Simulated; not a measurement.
# CdS: response at fixed volumes

This session takes CdS and sets out to find the volume at zero pressure and see how it responds at chosen volumes.

Computed with an electronic-structure code (DFT r2SCAN+D3(BJ), scalar-relativistic, plane waves, PAW, unless a step's input says otherwise).

**1. The starting structure**

It takes space group Pm-3m (No. 221, cubic). Conventional cell: a = 3.383 Å, b = 3.383 Å, c = 3.383 Å, α = 90.00°, β = 90.00°, γ = 90.00°. Cd (site symmetry m-3m) is surrounded by 8 S at 2.93 Å. Around S (site symmetry m-3m) lie 8 Cd at 2.93 Å.

Coordinates:

```
CELL_PARAMETERS angstrom
3.38270 0.00000 0.00000
0.00000 3.38270 0.00000
0.00000 0.00000 3.38270
ATOMIC_POSITIONS crystal
Cd 0.00000 0.00000 0.00000
S 0.50000 0.50000 0.50000
```

This is a trial structure built by rule; it need not be a known or stable form of this composition.

This is a trial structure, the caesium chloride prototype, and another one may lie lower.

**2. Seeking zero pressure, try 1**

input.yaml reads:

```yaml
crystal:
  lattice:
    - [3.3826952272, 0.0, 0.0]
    - [0.0, 3.3826952272, 0.0]
    - [0.0, 0.0, 3.3826952272]
  atoms:
    - { symbol: Cd, position: [0.0, 0.0, 0.0] }
    - { symbol: S, position: [0.5, 0.5, 0.5] }
basis:
  ecutwfc: 500
kpoints:
  mp_grid: { grid: [6, 6, 6] }
hamiltonian:
  xc: r2scan
  dispersion: d3bj
scf:
  occupations: { method: gaussian, width: 0.05 }
output:
  forces: true
  stress: true
  eigenvalues: true
```

Launch:

```
dft run input.yaml --threads 1 --pin off --max-ram 2560MiB --backend cpu --events-out ev --progress --plain --runs-dir out
```

Standard output (excerpt; [...] marks lines left out):

```text
[...]
SCF converged after 6 iterations
Free energy (F): -9174.700472 eV
[...]
E sigma→0 (E₀):  -9174.698623 eV
Entropy (-TS):   -0.003698 eV (-1.849 meV/atom)
Fermi energy:    11.144576 eV
[...]
--- Forces (eV/Å), atoms counted from 1 ---
  atom   1  Cd     0.00000000    -0.00000000     0.00000000
  atom   2  S      0.00000000    -0.00000000    -0.00000000
[...]
--- Stress (GPa, compression-positive) ---
       -1.370829       0.000000       0.000000
        0.000000      -1.370829       0.000000
        0.000000       0.000000      -1.370829
  P = ⅓ Tr σ = -1.3708 GPa (-13.708 kbar)
--- Band table (eV; the first three rows and the last of 20) ---
  k-point 0: bands = ["-94.3338", "-54.4981", "-54.4981", "-54.4981", "-2.8969", "1.8639", "1.8639", "2.4492", "2.4492", "2.4492", "9.8382", "9.8382", "9.8382", "10.6622", "18.1679", "18.1679", "23.7941"]
[...]
```

Wall time 1.3 s (1 thread of Intel Xeon 6975P-C (Granite Rapids), shared host); peak memory 0.42 GiB.

**3. Coarse point 2 of the search for the rest volume**

Changes to input.yaml since step 2:

```diff
@@ -2,5 +2,5 @@
   lattice:
-    - [3.3826952272, 0.0, 0.0]
-    - [0.0, 3.3826952272, 0.0]
-    - [0.0, 0.0, 3.3826952272]
+    - [3.3697650445, 0.0, 0.0]
+    - [0.0, 3.3697650445, 0.0]
+    - [0.0, 0.0, 3.3697650445]
   atoms:
```

Launch:

```
dft run input.yaml --threads 1 --pin off --max-ram 2560MiB --backend cpu --events-out ev --progress --plain --runs-dir out
```

Standard output (excerpt; [...] marks lines left out):

```text
[...]
SCF converged after 7 iterations
Free energy (F): -9174.703008 eV
[...]
E sigma→0 (E₀):  -9174.701137 eV
Entropy (-TS):   -0.003742 eV (-1.871 meV/atom)
Fermi energy:    11.345901 eV
[...]
--- Forces (eV/Å), atoms counted from 1 ---
  atom   1  Cd    -0.00000000     0.00000000     0.00000000
  atom   2  S      0.00000000    -0.00000000     0.00000000
[...]
--- Stress (GPa, compression-positive) ---
       -0.455294      -0.000000       0.000000
        0.000000      -0.455294       0.000000
        0.000000       0.000000      -0.455294
  P = ⅓ Tr σ = -0.4553 GPa (-4.553 kbar)
--- Band table (eV; the first three rows and the last of 20) ---
  k-point 0: bands = ["-94.1472", "-54.3117", "-54.3117", "-54.3117", "-2.7815", "2.0338", "2.0338", "2.6362", "2.6362", "2.6362", "10.0135", "10.0135", "10.0135", "10.9104", "18.3556", "18.3556", "24.1101"]
[...]
```

It took 1.5 s on 1 thread of Intel Xeon 6975P-C (Granite Rapids), shared host; peak memory 0.41 GiB.

Symmetry fixes shape and atoms, so only the volume is sought, on a coarse mesh:

| try | volume (Å³/atom) | pressure (GPa) |
| --- | --- | --- |
| 1 | 19.353 | -1.37 |
| 2 | 19.132 | -0.46 |

**4. Single point at 1.000 V0**

input.yaml reads:

```yaml
crystal:
  lattice:
    - [3.3698, 0.0, 0.0]
    - [0.0, 3.3698, 0.0]
    - [0.0, 0.0, 3.3698]
  atoms:
    - { symbol: Cd, position: [0.0, 0.0, 0.0] }
    - { symbol: S, position: [0.5, 0.5, 0.5] }
basis:
  ecutwfc: 500
kpoints:
  mp_grid: { grid: [12, 12, 12] }
hamiltonian:
  xc: r2scan
  dispersion: d3bj
scf:
  occupations: { method: fermi_dirac, width: 0.15 }
output:
  forces: true
  stress: true
  eigenvalues: true
  write_density: true
  write_potential: true
  elf: true
  volumetric_format: npy
```

Launch:

```
dft run input.yaml --threads 1 --pin off --max-ram 2560MiB --backend cpu --events-out ev --progress --plain --runs-dir out
```

Standard output:

```text
Warning: the engine holds no damping parameters fitted to this dispersion correction and functional, so the run takes those fitted to r2scan beside the three-body term, which d3bj leaves out (hamiltonian.dispersion, under Limitations)
Warning: RAYON_NUM_THREADS=1 ignored (pool sized by the plan → 1); use --threads N
Engine: dft, x86_64-unknown-linux-gnu
Pseudopotentials: kind: paw
Pseudopotential: Cd, paw, valence charge 20, recommended cutoff 500 eV (meta_gga), Cd.paw
Pseudopotential: S, paw, valence charge 6, recommended cutoff 500 eV (meta_gga), S.paw
Functional definition: r2SCAN
  parameter k0 = 0.174
  parameter k1 = 0.065
  parameter a1 = 4.9479
  exchange = r2scan_x(k0 = k0, k1 = k1, a1 = a1)
  correlation = r2scan_c
Crystal: 2 atoms, lattice volume = 38.266 Å³
Basis set: ecut = 500 eV, 949 PW (Γ), exchange–correlation on 100×100×100 points (64 copies of the dense FFT grid, shifted against one another)
Bands: 17, of which v1, the nominal top of the filled ones, is band 13 counted from 1 (12 counted from 0)
Symmetry: 48 space group operations
Space group: Pm-3m (ITA 221), of the structure as read, at distance tolerance 3.4e-5 Å
k-points: 84 of 1728
Non-local potential: Cd, projectors of the file, l = 0: 3, l = 1: 2, l = 2: 2, l = 3: 1
Non-local potential: S, projectors of the file, l = 0: 2, l = 1: 2, l = 2: 2
PAW form: soft (Blöchl's): semilocal exchange-correlation on the pseudo side does not see the compensation charge
PAW frozen core: Cd, regenerated for the run's functional (the file was generated under x = pbe(κ = 0.804, μ = 0.2195149727645171), c = pbe(β = 0.06672455060314922))
PAW frozen core: S, regenerated for the run's functional (the file was generated under x = pbe(κ = 0.804, μ = 0.2195149727645171), c = pbe(β = 0.06672455060314922))
PAW one-centre angular grid: Cd, 590 points (default); XC on 160 Gauss nodes
PAW one-centre angular grid: S, 302 points (default); XC on 160 Gauss nodes
Initial density: superposition of atomic densities (neutral atoms: chi_scale 0, normalization atom), corrected by the library's trained network
Initial wavefunctions: pseudopotential atomic-orbital guess
Functional: x = r2scan, c = r2scan; τ floored in thin density (d = 2e-4 eV/Å³)
SCF iter   1: F=—  HF=-9174.718792 eV  |F-HF|=—  |Δ(HF+E_count)|=         —  Δρ=1.10e-2  dr2=5.82e-2  dr2_τ=1.93e-2  ethr=1.77e-3  ⟨swp⟩=4.7  Hψ=6678  notcnv=0
preconditioner: auto → none  [metal: Δε(μ)=0.153 eV  Ē_g=13.301 eV  σ=0.150 eV  W_gap=0.24  n_scr=6 (ndim 8)  ℏωp=25.5 eV  f_vac=0.000  D(μ)=0.67/eV (n_scr^D=0)  sad-step TF]
SCF iter   2: F=—  HF=-9174.729250 eV  |F-HF|=—  |Δ(HF+E_count)|=   1.05e-2  Δρ=6.64e-3  dr2=2.12e-2  dr2_τ=9.05e-4  ethr=2.24e-4  ⟨swp⟩=1.3  Hψ=2125  notcnv=0
SCF iter   3: F=—  HF=-9174.727825 eV  |F-HF|=—  |Δ(HF+E_count)|=   1.42e-3  Δρ=6.25e-4  dr2=1.67e-4  dr2_τ=9.35e-6  ethr=8.14e-5  ⟨swp⟩=2.0  Hψ=1729  notcnv=0
SCF iter   4: F=—  HF=-9174.727936 eV  |F-HF|=—  |Δ(HF+E_count)|=   1.11e-4  Δρ=2.95e-4  dr2=3.98e-5  dr2_τ=2.20e-6  ethr=6.42e-7  ⟨swp⟩=2.0  Hψ=2201  notcnv=0
SCF iter   5: F=—  HF=-9174.727923 eV  |F-HF|=—  |Δ(HF+E_count)|=   1.32e-5  Δρ=1.56e-4  dr2=8.68e-6  dr2_τ=4.23e-7  ethr=1.53e-7  ⟨swp⟩=2.2  Hψ=2281  notcnv=0
SCF iter   6: F=—  HF=-9174.727920 eV  |F-HF|=—  |Δ(HF+E_count)|=   2.58e-6  Δρ=4.77e-5  dr2=1.05e-6  dr2_τ=3.47e-8  ethr=3.34e-8  ⟨swp⟩=2.0  Hψ=1848  notcnv=0
SCF iter   7: F=-9174.727920 eV  HF=-9174.727920 eV  |F-HF|=2.27e-8  |Δ(HF+E_count)|=   3.09e-7  Δρ=8.23e-6  dr2=2.55e-8  dr2_τ=4.98e-10  ethr=3.85e-10  ⟨swp⟩=5.8  Hψ=8303  notcnv=0
the search or the solves at the SCF's close seem to have found levels that the self-consistency loop had missed (the run counts 1). By its estimate they hold under 1e-12 electrons; where the run keeps them, the occupations were computed again with them
SCF 1 converged in 7 iterations: F = -9174.727920 eV  dr2 = 2.55e-8
SCF converged after 7 iterations
Free energy (F): -9174.727920 eV
Harris-Foulkes:  -9174.727920 eV  (|F-HF|=2.27e-8)
Internal energy: -9174.671290 eV  (E = F + TS)
E sigma→0 (E₀):  -9174.699605 eV
Entropy (-TS):   -0.056630 eV (-28.315 meV/atom)
Fermi energy:    11.396438 eV
--- Per-component energies (eV) ---
  E_band       = -441.085716
  E_kinetic    = 612.284263
  E_local      = -3407.458624  (includes V_loc(G=0)·N_el)
  E_nonlocal   = 64.495386
  E_hartree    = 1588.032367
  E_xc         = -259.706325
  E_vxc        = -339.177725  (∫ρ·V_xc dr)
  E_paw        = -4716.975240  (= ΣΔE_a)
  E_vpaw       = -568.586634  (= ΣTr[D̂ρ^β])
  E_aug_tail   = 0.000007  (compensation charges beyond the density's cutoff)
  E_vtau       = 21.281831  (kinetic-family band-sum trace: ∫τ·v_τ [+ j·A + Jᵃ·Aᵃ] dr)
  E_ewald      = -3054.286962
  E_disp       = -0.381623  (pairwise vdW)
  E_core_change = -0.674537  (= ΣΔE_core)
  E_smearing   = -0.056630  (= −TS)
  E_closure    = 0.000000  (closes the sum)
  Σ components = -9174.727920   (vs F -9174.727920, Δ=0.00e0)
--- Forces (eV/Å), atoms counted from 1 ---
  atom   1  Cd    -0.00000000     0.00000000     0.00000000
  atom   2  S     -0.00000000    -0.00000000    -0.00000000
  max |Σ_I F_I| component: 1.31e-30 eV/Å
--- Stress (GPa, compression-positive) ---
       -0.506694      -0.000000       0.000000
        0.000000      -0.506694       0.000000
        0.000000       0.000000      -0.506694
  P = ⅓ Tr σ = -0.5067 GPa (-5.067 kbar)
--- Band table (eV; the first three rows and the last of 84) ---
  k-point 0: bands = ["-94.1298", "-54.2941", "-54.2941", "-54.2941", "-2.8011", "2.0501", "2.0501", "2.6526", "2.6526", "2.6526", "9.9948", "9.9948", "9.9948", "10.9063", "18.3485", "18.3485", "24.1067"]
  k-point 1: bands = ["-94.1298", "-54.2945", "-54.2941", "-54.2941", "-2.7413", "2.0545", "2.0728", "2.6322", "2.6322", "2.6545", "9.1393", "10.0698", "10.0698", "11.6311", "18.3793", "18.5945", "23.3969"]
  k-point 2: bands = ["-94.1298", "-54.2957", "-54.2940", "-54.2940", "-2.5695", "2.0668", "2.1312", "2.5774", "2.5774", "2.6597", "7.9417", "10.2812", "10.2812", "12.5028", "18.4683", "19.0696", "22.1541"]
  k-point 83: bands = ["-94.1291", "-54.2996", "-54.2996", "-54.2996", "-0.1047", "1.9053", "1.9053", "1.9053", "2.8525", "2.8525", "9.1213", "9.1213", "9.1213", "13.4075", "13.4075", "13.4075", "14.7395"]
```

It took 4.5 s on 1 thread of Intel Xeon 6975P-C (Granite Rapids), shared host; peak memory 0.46 GiB.

Density in a lattice plane of the grid's cell (edges 3.37 and 3.37 Å, at 0.000 of the third edge), which holds Cd.

Values in e/Å³, 12 rows by 12 columns:
```
18.85 13.41  5.20  1.17  0.28  0.11  0.08  0.11  0.28  1.17  5.20 13.41
 7.31  5.20  2.05  0.56  0.19  0.10  0.08  0.10  0.19  0.56  2.05  5.20
 1.58  1.17  0.56  0.24  0.13  0.09  0.09  0.09  0.13  0.24  0.56  1.17
 0.33  0.28  0.19  0.13  0.10  0.09  0.09  0.09  0.10  0.13  0.19  0.28
 0.11  0.11  0.10  0.09  0.09  0.10  0.10  0.10  0.09  0.09  0.10  0.11
 0.08  0.08  0.08  0.09  0.09  0.10  0.10  0.10  0.09  0.09  0.08  0.08
 0.11  0.11  0.10  0.09  0.09  0.10  0.10  0.10  0.09  0.09  0.10  0.11
 0.33  0.28  0.19  0.13  0.10  0.09  0.09  0.09  0.10  0.13  0.19  0.28
 1.58  1.17  0.56  0.24  0.13  0.09  0.09  0.09  0.13  0.24  0.56  1.17
 7.31  5.20  2.05  0.56  0.19  0.10  0.08  0.10  0.19  0.56  2.05  5.20
18.85 13.41  5.20  1.17  0.28  0.11  0.08  0.11  0.28  1.17  5.20 13.41
26.50 18.85  7.31  1.58  0.33  0.11  0.08  0.11  0.33  1.58  7.31 18.85
```
Columns run along the first of these edges and rows up along the second, over one cell in 12 and 12 even steps from the bottom left corner. Atoms in the plane (fractional): Cd at (0.00, 0.00).

ELF in the same plane.

Ten even steps from '0' (0.07) to '9' (0.92):
```
987654311000000011345678
776543210000000001234567
655443210000000001234455
444322100000000000122344
332211000000000000011223
111100000000000000000111
000000000000000000000000
000000000000000000000000
000000000000000000000000
000000000000000000000000
000000000000000000000000
000000000000000000000000
000000000000000000000000
111100000000000000000111
332211000000000000011223
444322100000000000122344
655443210000000001234455
776543210000000001234567
987654311000000011345678
998654321000000012345689
```
Columns run along the first of these edges and rows up along the second, over one cell in 24 and 20 even steps from the bottom left corner. Atoms in the plane (fractional): Cd at (0.00, 0.00).

Both are smooth fields of the valence electrons: close to the nuclei they are not physical.

The highest ELF values outside the cores: 0.87 in the shell around S, 0.9 Å from S.

**5. Phonons at Γ at 1.000 V0**

Changes to input.yaml since step 4:

```diff
@@ -18,8 +18,5 @@
 output:
-  forces: true
-  stress: true
   eigenvalues: true
-  write_density: true
-  write_potential: true
-  elf: true
-  volumetric_format: npy
+phonons:
+  method: dfpt
+  eigenvectors: true
```

Launch:

```
dft run input.yaml --threads 1 --pin off --max-ram 2560MiB --backend cpu --events-out ev --progress --plain --runs-dir out
```

Standard output:

```text
Warning: the engine holds no damping parameters fitted to this dispersion correction and functional, so the run takes those fitted to r2scan beside the three-body term, which d3bj leaves out (hamiltonian.dispersion, under Limitations)
Warning: RAYON_NUM_THREADS=1 ignored (pool sized by the plan → 1); use --threads N
[... 10 set-up lines as earlier in the session ...]
Crystal: 2 atoms, lattice volume = 38.266 Å³
Basis set: ecut = 500 eV, 949 PW (Γ), exchange–correlation on 125×125×125 points (125 copies of the dense FFT grid, shifted against one another)
Bands: 17, of which v1, the nominal top of the filled ones, is band 13 counted from 1 (12 counted from 0)
[... 1 set-up line as earlier in the session ...]
k-points: 196 of 1728 (irreducible under 8 space group operations, time reversal used)
[... 10 set-up lines as earlier in the session ...]
SCF iter   1: F=—  HF=-9174.718797 eV  |F-HF|=—  |Δ(HF+E_count)|=         —  Δρ=1.10e-2  dr2=5.82e-2  dr2_τ=1.93e-2  ethr=1.77e-3  ⟨swp⟩=4.6  Hψ=15519  notcnv=0
preconditioner: auto → none  [metal: Δε(μ)=0.153 eV  Ē_g=13.301 eV  σ=0.150 eV  W_gap=0.24  n_scr=6 (ndim 8)  ℏωp=25.5 eV  f_vac=0.000  D(μ)=0.67/eV (n_scr^D=0)  sad-step TF]
SCF iter   2: F=—  HF=-9174.729241 eV  |F-HF|=—  |Δ(HF+E_count)|=   1.04e-2  Δρ=6.64e-3  dr2=2.12e-2  dr2_τ=9.05e-4  ethr=2.24e-4  ⟨swp⟩=1.3  Hψ=4962  notcnv=0
SCF iter   3: F=—  HF=-9174.727818 eV  |F-HF|=—  |Δ(HF+E_count)|=   1.42e-3  Δρ=6.24e-4  dr2=1.67e-4  dr2_τ=9.34e-6  ethr=8.14e-5  ⟨swp⟩=2.0  Hψ=4020  notcnv=0
SCF iter   4: F=—  HF=-9174.727928 eV  |F-HF|=—  |Δ(HF+E_count)|=   1.10e-4  Δρ=2.95e-4  dr2=3.98e-5  dr2_τ=2.20e-6  ethr=6.42e-7  ⟨swp⟩=2.0  Hψ=5134  notcnv=0
SCF iter   5: F=—  HF=-9174.727920 eV  |F-HF|=—  |Δ(HF+E_count)|=   8.21e-6  Δρ=1.56e-4  dr2=8.66e-6  dr2_τ=4.23e-7  ethr=1.53e-7  ⟨swp⟩=2.2  Hψ=5309  notcnv=0
SCF iter   6: F=—  HF=-9174.727921 eV  |F-HF|=—  |Δ(HF+E_count)|=   1.22e-6  Δρ=4.76e-5  dr2=1.04e-6  dr2_τ=3.47e-8  ethr=3.33e-8  ⟨swp⟩=2.0  Hψ=4312  notcnv=0
SCF iter   7: F=—  HF=-9174.727922 eV  |F-HF|=—  |Δ(HF+E_count)|=   7.91e-7  Δρ=8.22e-6  dr2=2.55e-8  dr2_τ=5.26e-10  ethr=4.01e-9  ⟨swp⟩=2.0  Hψ=4730  notcnv=0
SCF iter   8: F=—  HF=-9174.727922 eV  |F-HF|=—  |Δ(HF+E_count)|=   7.01e-9  Δρ=6.70e-7  dr2=1.78e-10  dr2_τ=6.29e-12  ethr=9.79e-11  ⟨swp⟩=2.0  Hψ=4921  notcnv=0
SCF iter   9: F=-9174.727922 eV  HF=-9174.727922 eV  |F-HF|=1.82e-12  |Δ(HF+E_count)|=  4.73e-11  Δρ=1.98e-8  dr2=1.49e-13  dr2_τ=1.71e-14  ethr=1.00e-12  ⟨swp⟩=4.2  Hψ=15466  notcnv=0
the search or the solves at the SCF's close seem to have found levels that the self-consistency loop had missed (the run counts 3). By its estimate they hold under 1e-12 electrons; where the run keeps them, the occupations were computed again with them
SCF 1 converged in 9 iterations: F = -9174.727922 eV  dr2 = 1.49e-13
DFPT response loops at Γ: preconditioner auto → Kerker (q_TF=auto, 2.558 Å⁻¹) (partly filled bands, converged f_vac=0.000); β = 1.00, the filter's whole step (`scf.mixing.beta` (0.50) is not read by the response loops under this deck's `scf.mixing.preconditioner`; to damp them name `kerker` or `kerker_dos`, under which they read `scf.mixing.beta`, and type it under 1.00, their step now; both keys bind the ground state too); Broyden in place of MSR1
SCF converged after 9 iterations
Free energy (F): -9174.727922 eV
Harris-Foulkes:  -9174.727922 eV  (|F-HF|=1.82e-12)
Internal energy: -9174.671288 eV  (E = F + TS)
E sigma→0 (E₀):  -9174.699605 eV
Entropy (-TS):   -0.056634 eV (-28.317 meV/atom)
Fermi energy:    11.396471 eV
--- Per-component energies (eV) ---
  E_band       = -441.089713
  E_kinetic    = 612.283707
  E_local      = -3407.465594  (includes V_loc(G=0)·N_el)
  E_nonlocal   = 64.496859
  E_hartree    = 1588.039156
  E_xc         = -259.705900
  E_vxc        = -339.177160  (∫ρ·V_xc dr)
  E_paw        = -4716.976401  (= ΣΔE_a)
  E_vpaw       = -568.587678  (= ΣTr[D̂ρ^β])
  E_aug_tail   = 0.000007  (compensation charges beyond the density's cutoff)
  E_vtau       = 21.281811  (kinetic-family band-sum trace: ∫τ·v_τ [+ j·A + Jᵃ·Aᵃ] dr)
  E_ewald      = -3054.286962
  E_disp       = -0.381623  (pairwise vdW)
  E_core_change = -0.674537  (= ΣΔE_core)
  E_smearing   = -0.056634  (= −TS)
  E_closure    = 0.000000  (closes the sum)
  Σ components = -9174.727922   (vs F -9174.727922, Δ=0.00e0)
--- Band table (eV; the first three rows and the last of 196) ---
  k-point 0: bands = ["-94.1301", "-54.2944", "-54.2944", "-54.2944", "-2.8010", "2.0499", "2.0499", "2.6524", "2.6524", "2.6524", "9.9949", "9.9949", "9.9949", "10.9063", "18.3485", "18.3485", "24.1067"]
  k-point 1: bands = ["-94.1301", "-54.2948", "-54.2943", "-54.2943", "-2.7413", "2.0543", "2.0726", "2.6320", "2.6320", "2.6543", "9.1394", "10.0699", "10.0699", "11.6312", "18.3793", "18.5945", "23.3969"]
  k-point 2: bands = ["-94.1301", "-54.2960", "-54.2943", "-54.2943", "-2.5695", "2.0666", "2.1310", "2.5772", "2.5772", "2.6595", "7.9418", "10.2812", "10.2812", "12.5028", "18.4683", "19.0696", "22.1541"]
  k-point 195: bands = ["-94.1294", "-54.2999", "-54.2999", "-54.2999", "-0.1047", "1.9051", "1.9051", "1.9051", "2.8523", "2.8523", "9.1213", "9.1213", "9.1213", "13.4075", "13.4075", "13.4075", "14.7395"]
--- Phonons (Γ-DFPT): 2 representative perturbations + reference, on 196 of 1728 k-points (Σ response iterations 15) ---
  k mesh reduced under 8 symmetry operations, with k and −k counted as one. Each operation leaves every solved perturbation unchanged. A smaller set is not considered because the functional reads the kinetic-energy density
  ASR residual: 7.017e-4 → 0.000e0 eV/Å²; symmetrization residual: 9.048e-6 eV/Å²
  pairwise dispersion correction: d3bj (s6 = 1.0, s8 = 0.78981345, a1 = 0.49484001, a2_bohr = 5.73083694), with the weights of each atom's references fixed at the reference crystal's, and the forces and stress that the weights' published response gives there kept as a pressure on the atom's counted neighbours (hamiltonian.dispersion)
  ASR residual per site (eV/Å²): 1.26e-4 7.02e-4
  Γ frequencies (cm⁻¹): -44.36 -44.36 -44.36 0.00 0.00 0.00
  non-analytic LO–TO correction: not included (Born effective charges unavailable; polar crystals: no LO–TO splitting at Γ)
```

Run time: 68 s. Hardware: 1 thread of Intel Xeon 6975P-C (Granite Rapids), shared host; peak memory 1.1 GiB.

The optical modes at Γ, the three translations left out (i: imaginary):

| cm⁻¹ | meV | modes |
| --- | --- | --- |
| 44i | 5.5i | 3 |

Displacements in the most unstable mode (44i cm⁻¹), eigenvector over the root of the mass, scaled so that the longest move is 1. It is one member of a degenerate level, so its direction within the level is arbitrary.

| atom | x | y | z |
| --- | --- | --- | --- |
| Cd1 | 0.00 | 0.00 | -0.29 |
| S2 | 0.00 | 0.00 | 1.00 |

(Part 1 of 2 ends here.)
